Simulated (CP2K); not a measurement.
# C2H2N2Si (Si(CN)2H2) at AM1

Aim: the vertical electron affinity of C2H2N2Si (Si(CN)2H2) at AM1, from 2 runs. 

The calculation is run with CP2K 2026.2.

1 further run of the same task is left out (set aside as unsound or not needed).

### Step 1. The system as given

C2H2N2Si: 7 atoms, total charge 0, spin state singlet. As SMILES, `[H][Si]([H])(C#N)C#N`. The shape is that of a GFN2-xTB optimisation.

Bond lengths: Si1–C2 1.868 Å, C2–N3 1.145 Å, Si1–C4 1.867 Å, C4–N5 1.145 Å, Si1–H6 1.461 Å, Si1–H7 1.461 Å. Angles: Si1–C2–N3 179.1°, C2–Si1–C4 103.5°, Si1–C4–N5 179.1°, C2–Si1–H6 108.9°, C2–Si1–H7 109.0°, C4–Si1–H6 109.0°, C4–Si1–H7 109.0°, H6–Si1–H7 116.7°.

### Step 2. Energy and forces at AM1

qs.inp reads:

```
&GLOBAL
   PROJECT_NAME qs
   RUN_TYPE ENERGY_FORCE
   PRINT_LEVEL MEDIUM
&END GLOBAL
&FORCE_EVAL
   METHOD QUICKSTEP
   &DFT
      ! Quickstep
      &QS
         METHOD AM1
         EPS_DEFAULT 1.0E-10
         &SE
            &COULOMB
               CUTOFF [angstrom] 50
               RC_RANGE [angstrom] 0
            &END COULOMB
            &EXCHANGE
               CUTOFF [angstrom] 50
               RC_RANGE [angstrom] 0
            &END EXCHANGE
         &END SE
      &END QS
      ! cluster boundary conditions
      &POISSON
         PERIODIC NONE
         POISSON_SOLVER ANALYTIC
      &END POISSON
      &SCF
         SCF_GUESS ATOMIC
         EPS_SCF 1.0E-06
         MAX_SCF 80
         ADDED_MOS 8
         &DIAGONALIZATION
            ALGORITHM STANDARD
         &END DIAGONALIZATION
         &MIXING
            METHOD DIRECT_P_MIXING
            ALPHA 0.4
         &END MIXING
      &END SCF
      ! extra output
      &PRINT
         &MOMENTS
            PERIODIC F
            REFERENCE COM
            MAX_MOMENT 1
         &END MOMENTS
         &MO ON
            ENERGIES T
            OCCUPATION_NUMBERS T
            NDIGITS 6
            &EACH
               QS_SCF 0
            &END EACH
            ADD_LAST NUMERIC
         &END MO
         &HIRSHFELD OFF
         &END HIRSHFELD
      &END PRINT
   &END DFT
   ! structure
   &SUBSYS
      ! box in angstrom
      &CELL
         ABC 15.5 14.5 15.9
         PERIODIC NONE
      &END CELL
      &COORD
         Si    -0.523020     0.011740    -0.368690
         C     -0.422170    -0.008860     1.496220
         N     -0.377540    -0.020110     2.639890
         C      1.265660    -0.012870    -0.902500
         N      2.357580    -0.024740    -1.246050
         H     -1.128600     1.270950    -0.796380
         H     -1.171930    -1.216100    -0.822480
      &END COORD
      &TOPOLOGY
         &CENTER_COORDINATES
         &END CENTER_COORDINATES
      &END TOPOLOGY
   &END SUBSYS
   &PRINT
      &FORCES ON
      &END FORCES
   &END PRINT
&END FORCE_EVAL
```

Started as:

```
$ OMP_NUM_THREADS=1 cp2k.psmp -i qs.inp -o qs.out
```

Output, shortened:

```text
CP2K| version string:                                       CP2K version 2026.2
[...]
 GLOBAL| Method name                                                        CP2K
[...]
 GLOBAL| Run type                                                   ENERGY_FORCE
[...]
                             - Atoms:                                          7
[...]
                             - Spherical basis functions:                     22
[...]
 Number of electrons:                                                         24
[...]
     1 P_Mix/Diag. 0.40E+00    0.0     0.94148812       -22.3422169168 -2.23E+01
[...]
    15 DIIS/Diag.  0.14E-06    0.0     0.00000047       -28.6902724258 -2.06E-11
  *** SCF run converged in    15 steps ***
  Core-core repulsion energy [eV]:                           1282.87128893825366
  Core Hamiltonian energy [eV]:                             -1219.56402373676588
  Two-electron integral energy [eV]:                        -1688.01856225939309
  Electronic energy [eV]:                                   -2063.57330486646242
  Total energy [eV]:                                         -780.70201592820888
  Atomic reference energy [eV]:                               782.08188680055878
  Heat of formation [kcal/mol]:                                31.82058077480848
[...]
 SE_DIPOLE| Moment [Debye]          2.73897609      -0.06234981       1.93368520
 SE_DIPOLE| Derivative [a.u.]       0.00000000       0.00000000       0.00000000
 ENERGY| Total FORCE_EVAL ( QS ) energy [hartree]            -28.690272425822126
 FORCES| Atomic forces [hartree/bohr]
 FORCES|   Atom     x               y               z               |f|
 FORCES|      1  4.62673023E-02 -1.11059020E-03  3.27546264E-02   5.66988732E-02
 FORCES|      2 -8.94971825E-03  1.08941133E-03 -9.32682957E-02   9.37030376E-02
 FORCES|      3  3.11721017E-03 -5.66895777E-04  5.25023548E-02   5.25978672E-02
 FORCES|      4 -9.02711615E-02  1.29340708E-03  2.28432432E-02   9.31255565E-02
 FORCES|      5  5.00628128E-02 -6.49182662E-04 -1.46363494E-02   5.21625286E-02
 FORCES|      6 -1.75687992E-04 -4.28872147E-03 -1.37612067E-04   4.29452386E-03
 FORCES|      7 -5.07574643E-05  4.23257170E-03 -5.79672350E-05   4.23327293E-03
 FORCES| Sum    -3.33066907E-16 -1.38777878E-17  2.77555756E-16
 FORCES| Total atomic force                                       4.33778003E-16
[...]
```

It took 0.28 s on 1 thread of Arm Neoverse V1, shared host.

### Step 3. The doublet anion, same level

run.inp reads:

```
&GLOBAL
  PROJECT_NAME run
  RUN_TYPE ENERGY_FORCE
  PRINT_LEVEL MEDIUM
&END

&FORCE_EVAL
  METHOD QS
  &DFT
    CHARGE -1
    MULTIPLICITY 2
    UKS T
    # Quickstep
    &QS
      METHOD AM1
      EPS_DEFAULT 1.0E-10
      &SE
        &COULOMB
          CUTOFF [angstrom] 50
          RC_RANGE [angstrom] 0
        &END
        &EXCHANGE
          CUTOFF [angstrom] 50
          RC_RANGE [angstrom] 0
        &END
      &END
    &END
    &POISSON
      PERIODIC NONE
      POISSON_SOLVER ANALYTIC
    &END
    &SCF
      SCF_GUESS ATOMIC
      EPS_SCF 1.0E-06
      MAX_SCF 150
      ADDED_MOS 8
      &DIAGONALIZATION
        ALGORITHM STANDARD
      &END
      &MIXING
        METHOD DIRECT_P_MIXING
        ALPHA 0.4
      &END
    &END
    # extra output
    &PRINT
      &MOMENTS
        PERIODIC F
        REFERENCE COM
        MAX_MOMENT 1
      &END
      &MO ON
        ENERGIES T
        OCCUPATION_NUMBERS T
        NDIGITS 6
        &EACH
          QS_SCF 0
        &END
        ADD_LAST NUMERIC
      &END
      &HIRSHFELD OFF
      &END
    &END
  &END
  &SUBSYS
    &CELL
      ABC [angstrom] 15.5 14.5 15.9
      PERIODIC NONE
    &END
    &COORD
      Si    -0.523020     0.011740    -0.368690
      C     -0.422170    -0.008860     1.496220
      N     -0.377540    -0.020110     2.639890
      C      1.265660    -0.012870    -0.902500
      N      2.357580    -0.024740    -1.246050
      H     -1.128600     1.270950    -0.796380
      H     -1.171930    -1.216100    -0.822480
    &END
    &TOPOLOGY
      &CENTER_COORDINATES
      &END
    &END
  &END
  # extra output
  &PRINT
    &FORCES ON
    &END
  &END
&END
```

Started as:

```
$ OMP_NUM_THREADS=1 cp2k.psmp -i run.inp > run.out 2>&1
```

Output, shortened:

```text
CP2K| version string:                                       CP2K version 2026.2
[...]
 GLOBAL| Method name                                                        CP2K
[...]
 GLOBAL| Run type                                                   ENERGY_FORCE
[...]
                             - Atoms:                                          7
[...]
                             - Spherical basis functions:                     22
[...]
 Number of electrons:                                                         13
[...]
     1 P_Mix/Diag. 0.40E+00    0.0     0.46172394       -22.5673957967 -2.26E+01
[...]
    72 DIIS/Diag.  0.18E-05    0.0     0.00000016       -28.6917278015 -4.37E-11
  *** SCF run converged in    72 steps ***
  Core-core repulsion energy [eV]:                           1282.87128893825366
  Core Hamiltonian energy [eV]:                             -1255.81829893243003
  Two-electron integral energy [eV]:                        -1615.58921744140230
  Electronic energy [eV]:                                   -2063.61290765313106
  Total energy [eV]:                                         -780.74161871487763
  Atomic reference energy [eV]:                               782.08188680055878
  Heat of formation [kcal/mol]:                                30.90731874620049
[...]
 SE_DIPOLE| Moment [Debye]          2.15422342      -0.04905296       1.51120978
 SE_DIPOLE| Derivative [a.u.]       0.00000000       0.00000000       0.00000000
 ENERGY| Total FORCE_EVAL ( QS ) energy [hartree]            -28.691727801517398
 FORCES| Atomic forces [hartree/bohr]
 FORCES|   Atom     x               y               z               |f|
 FORCES|      1  4.13844541E-02 -9.46983861E-04  2.94390097E-02   5.07959163E-02
 FORCES|      2 -3.59796046E-02  1.37257980E-03 -7.97752781E-02   8.75243447E-02
 FORCES|      3  1.09593066E-02 -8.15551342E-04  6.66031786E-02   6.75037400E-02
 FORCES|      4 -8.66191534E-02  1.43854753E-03 -7.21535489E-03   8.69310560E-02
 FORCES|      5  6.59912445E-02 -8.71375435E-04 -1.19970374E-02   6.70785550E-02
 FORCES|      6  2.12774038E-03 -5.22796734E-04  1.46653672E-03   2.63653665E-03
 FORCES|      7  2.13601251E-03  3.45580040E-04  1.47894541E-03   2.62092628E-03
 FORCES| Sum     5.55111512E-16  0.00000000E+00 -3.60822483E-16
 FORCES| Total atomic force                                       6.62073754E-16
[...]
```

Run time: 0.42 s. Hardware: 1 thread of Arm Neoverse V1, shared host.

### Step 4. What came out

Level: AM1.

| quantity | value |
| --- | --- |
| singlet C2H2N2Si: total energy | -28.69027 Eh |
| singlet C2H2N2Si: dipole moment | 3.35 D |
| singlet C2H2N2Si: HOMO energy | -12.72 eV |
| singlet C2H2N2Si: LUMO energy | 0.02 eV |
| singlet C2H2N2Si: HOMO–LUMO gap | 12.74 eV |
| singlet C2H2N2Si: heat of formation at this unrelaxed shape | 31.8 kcal/mol |
| singlet C2H2N2Si: largest force on an atom | 4.818 eV/Å |
| doublet anion: total energy | -28.69173 Eh |
| doublet anion: HOMO energy (highest over α and β) | -0.50 eV |
| doublet anion: LUMO energy (lowest over α and β) | 5.55 eV |
| doublet anion: heat of formation at this unrelaxed shape | 30.9 kcal/mol |
| doublet anion: largest force on an atom | 4.501 eV/Å |
| vertical electron affinity (to the doublet anion) | 0.040 eV |

In words: At fixed nuclei the extra electron is bound by 0.04 eV (0.9 kcal/mol). The largest force (singlet C2H2N2Si) is 4.82 eV/Å: the shape isn't a stationary point for this species at this level. A minimal valence basis can't be trusted even for the sign of an electron affinity.
